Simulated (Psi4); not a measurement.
# [GePH4]− (SMILES [PH-][GeH3]): CCSD(T)/def2-TZVP

Aim: the energy change on altering one bond length of [GePH4]− at CCSD(T)/def2-TZVP, from 2 runs. 

The results are computed with Psi4 1.11.

**1. The system as given**

The species is [GePH4]− (6 atoms), meant as a singlet with charge -1. SMILES: `[PH-][GeH3]`. The shape comes from GFN2-xTB, which is rough for such elements, and wasn't checked as a minimum.

Bond lengths: P1–Ge2 2.215 Å, P1–H3 1.366 Å, Ge2–H4 1.552 Å, Ge2–H5 1.534 Å, Ge2–H6 1.552 Å. Angles: P1–Ge2–H4 120.6°, P1–Ge2–H5 113.6°, P1–Ge2–H6 120.6°, Ge2–P1–H3 91.4°, H4–Ge2–H5 99.9°, H4–Ge2–H6 98.2°, H5–Ge2–H6 100.1°.

**2. The energy at CCSD(T)/def2-TZVP**

geh4p.json

```json
{
  "schema_name": "qcschema_input",
  "schema_version": 1,
  "molecule": {
    "schema_name": "qcschema_molecule",
    "schema_version": 2,
    "symbols": ["P", "Ge", "H", "H", "H", "H"],
    "geometry": [2.25661645, -2.56486858, 0.72807368, -0.08384715, 0.74111279, -0.32628011, 0.20444947, -3.78107741, 1.71409498, -2.29722667, 0.45699247, -2.22930991, 1.41470567, 2.86166896, -1.61480877, -1.49471667, 2.28619067, 1.72821123],
    "molecular_charge": -1,
    "molecular_multiplicity": 1,
    "fix_symmetry": "c1"
  },
  "driver": "energy",
  "model": {
    "method": "ccsd(t)",
    "basis": "def2-TZVP"
  },
  "keywords": {
    "puream": true,
    "e_convergence": 1e-09,
    "d_convergence": 1e-08,
    "scf_type": "pk",
    "num_frozen_docc": 14
  }
}
```

Launch:

```sh
psi4 --qcschema geh4p.json -n 1 --memory 1600MB
```

stdout:

```text
[...]
  Running in c1 symmetry.
[...]
  Nuclear repulsion =  168.257156119978362
[...]
  Multiplicity = 1
[...]
  Nalpha       = 26
  Nbeta        = 26
[...]
    Number of basis functions: 109
[...]
   @RHF iter   1: -2416.96775838662643   -2.68112e+00   2.58041e-02 ADIIS/DIIS
[...]
   @RHF iter  12: -2418.43415317604831   -1.77351e-11   8.87587e-09 DIIS
[...]
    Orbital Energies [Eh]
    ---------------------
    Doubly Occupied:
       1A   -405.030520     2A    -79.674947     3A    -51.938938
       4A    -46.026773     5A    -46.026608     6A    -46.025756
       7A     -7.222620     8A     -6.983574     9A     -5.116658
      10A     -5.116138    11A     -5.115090    12A     -4.959952
      13A     -4.959308    14A     -4.957773    15A     -1.435147
      16A     -1.434996    17A     -1.430623    18A     -1.430060
      19A     -1.429818    20A     -0.609966    21A     -0.494370
      22A     -0.293403    23A     -0.276286    24A     -0.241373
      25A     -0.161158    26A     -0.071161
[...]
  @RHF Final Energy: -2418.43415317604831
   => Energetics <=
    Nuclear Repulsion Energy =            168.2571561199783616
    One-Electron Energy =               -3716.4565784193964646
    Two-Electron Energy =                1129.7652691233697624
    Total Energy =                      -2418.4341531760483122
[...]
 Multipole Moments:
 ------------------------------------------------------------------------------------
     Multipole            Electronic (a.u.)      Nuclear  (a.u.)        Total (a.u.)
 ------------------------------------------------------------------------------------
 L = 1.  Multiply by 2.5417464519 to convert [e a0] to [Debye]
 Dipole X            :         -1.0766072            0.1948752           -0.8817320
 Dipole Y            :          3.2739493           -2.2483930            1.0255563
 Dipole Z            :         -1.2958316            1.0020008           -0.2938308
 Magnitude           :                                                    1.3840353
[...]
      * MP2 total energy                      = -2418.853558466008053
[...]
      * CCSD total energy                     = -2418.886082947704836
[...]
      * CCSD(T) total energy                  = -2418.904075170653414
[...]
```

The result, in JSON:

```text
{
 "driver": "energy",
 "model": {
  "method": "ccsd(t)",
  "basis": "def2-TZVP"
 },
 "success": true,
 "return_result": -2418.9040751706534,
 "properties": {
  "calcinfo_nbasis": 109,
  "calcinfo_nmo": 109,
  "calcinfo_nalpha": 26,
  "calcinfo_nbeta": 26,
  "calcinfo_natom": 6,
  "nuclear_repulsion_energy": 168.25715611997836,
  "return_energy": -2418.9040751706534,
  "scf_one_electron_energy": -3716.4565784193965,
  "scf_two_electron_energy": 1129.7652691233698,
  "scf_dipole_moment": [-0.8817320216845257, 1.025556299408501, -0.29383082183014864],
  "scf_total_energy": -2418.4341531760483,
  "scf_iterations": 12,
  "mp2_same_spin_correlation_energy": -0.10679199158246067,
  "mp2_opposite_spin_correlation_energy": -0.31261329837519514,
  "mp2_singles_energy": -1.4073621290129496e-27,
  "mp2_doubles_energy": -0.4194052899576558,
  "mp2_correlation_energy": -0.4194052899576558,
  "mp2_total_energy": -2418.853558466008,
  "ccsd_same_spin_correlation_energy": -0.101537164619451,
  "ccsd_opposite_spin_correlation_energy": -0.35039260703488523,
  "ccsd_singles_energy": 0.0,
  "ccsd_doubles_energy": -0.45192977165433623,
  "ccsd_correlation_energy": -0.4519297716543359,
  "ccsd_total_energy": -2418.886082947705,
  "ccsd_iterations": 15,
  "ccsd_prt_pr_correlation_energy": -0.46992199460278306,
  "ccsd_prt_pr_total_energy": -2418.9040751706534
 }
}
```

Wall time 1.8 min (1 thread of Intel Xeon Platinum 8259CL at 2.50GHz (Skylake/Cascade Lake), shared host); peak memory 1 GiB.

**3. The distorted shape at the same level**

geh4p.xyz

```xyz
6
GeH4P
P      0.797663    -1.918327     0.726199
Ge    -0.440857    -0.168877     0.168259
H     -0.288297    -2.561917     1.247979
H     -1.612127    -0.319227    -0.838781
H      0.748630     1.514330    -0.854520
H     -1.187457     0.648743     1.255449
```

calc.py

```python
import psi4

psi4.set_memory('1600 MB')
psi4.set_num_threads(1)
psi4.core.set_output_file('psi4.out', False)

with open('geh4p.xyz') as f:
    atoms = ''.join(f.readlines()[2:])
molecule = psi4.geometry('-1 1\n' + atoms + 'symmetry c1\nno_reorient\nno_com')

options = {'basis': 'def2-TZVP', 'puream': True, 'e_convergence': 1e-09, 'd_convergence': 1e-08, 'scf_type': 'pk', 'num_frozen_docc': 14}
psi4.set_options(options)

e = psi4.energy("ccsd(t)", molecule=molecule)
print(f'total energy {e:.8f} hartree = {e * 27.211386:.5f} eV')
```

Launch:

```sh
python calc.py
```

psi4.out:

```text
[...]
  Running in c1 symmetry.
[...]
  Nuclear repulsion =  164.051190934669506
[...]
  Multiplicity = 1
[...]
  Nalpha       = 26
  Nbeta        = 26
[...]
    Number of basis functions: 109
[...]
   @RHF iter   1: -2416.69767703620619   -2.73661e+00   2.61941e-02 ADIIS/DIIS
[...]
   @RHF iter  13: -2418.37399980909413   -2.72848e-12   2.80086e-09 DIIS
[...]
    Orbital Energies [Eh]
    ---------------------
    Doubly Occupied:
       1A   -405.077624     2A    -79.695770     3A    -51.983724
       4A    -46.072539     5A    -46.070993     6A    -46.070191
       7A     -7.243333     8A     -7.026797     9A     -5.137173
      10A     -5.136757    11A     -5.135557    12A     -5.004124
      13A     -5.001123    14A     -4.999709    15A     -1.478313
      16A     -1.477130    17A     -1.474668    18A     -1.473232
      19A     -1.469901    20A     -0.625491    21A     -0.490939
      22A     -0.299021    23A     -0.289241    24A     -0.187075
      25A     -0.180074    26A     -0.089189
[...]
  @RHF Final Energy: -2418.37399980909413
   => Energetics <=
    Nuclear Repulsion Energy =            164.0511909346695063
    One-Electron Energy =               -3706.4710077935046684
    Two-Electron Energy =                1124.0458170497406627
    Total Energy =                      -2418.3739998090941299
[...]
 Multipole Moments:
 ------------------------------------------------------------------------------------
     Multipole            Electronic (a.u.)      Nuclear  (a.u.)        Total (a.u.)
 ------------------------------------------------------------------------------------
 L = 1.  Multiply by 2.5417464519 to convert [e a0] to [Debye]
 Dipole X            :          7.2546357           -8.4692423           -1.2146066
 Dipole Y            :         67.2904288          -65.9458482            1.3445806
 Dipole Z            :        -32.6648416           32.2905062           -0.3743354
 Magnitude           :                                                    1.8502144
[...]
      * MP2 total energy                      = -2418.789892449395666
[...]
      * CCSD total energy                     = -2418.827254086040284
[...]
      * CCSD(T) total energy                  = -2418.846658919183483
```

Standard output:

```text
total energy -2418.84665892 hartree = -65820.17011 eV
```

It took 2.1 min on 1 thread of Intel Xeon Platinum 8259CL at 2.50GHz (Skylake/Cascade Lake), shared host; peak memory 1 GiB.

**4. Summary of results**

At CCSD(T)/def2-TZVP, 14 core orbitals frozen:

| quantity | value |
| --- | --- |
| first shape: total energy | -2418.90408 Eh |
| first shape: HOMO energy (Hartree–Fock orbitals) | -1.94 eV |
| first shape: LUMO energy (Hartree–Fock orbitals) | 8.33 eV |
| first shape: HOMO–LUMO gap (to an unbound level, set by the basis) | 10.27 eV |
| first shape: correlation energy (14 core orbitals frozen) | -469.9 mEh |
| first shape: (T) correction | -17.99 mEh |
| first shape: T1 diagnostic | 0.012 |
| distorted shape: total energy | -2418.84666 Eh |
| distorted shape: HOMO energy (Hartree–Fock orbitals) | -2.43 eV |
| distorted shape: LUMO energy (Hartree–Fock orbitals) | 6.50 eV |
| distorted shape: HOMO–LUMO gap (to an unbound level, set by the basis) | 8.93 eV |
| distorted shape: correlation energy (14 core orbitals frozen) | -472.7 mEh |
| distorted shape: (T) correction | -19.40 mEh |
| distorted shape: T1 diagnostic | 0.017 |
| energy change with the Ge2–H5 bond stretched from 1.534 to 2.301 Å | 1.562 eV |

With the Ge2–H5 bond stretched from 1.534 to 2.301 Å the energy rises by 1.56 eV (36 kcal/mol). The first shape isn't relaxed at this level, so the change isn't measured from a minimum. The triples (first shape) make up 3.8 % of the correlation energy. The triples (distorted shape) make up 4.1 % of the correlation energy.
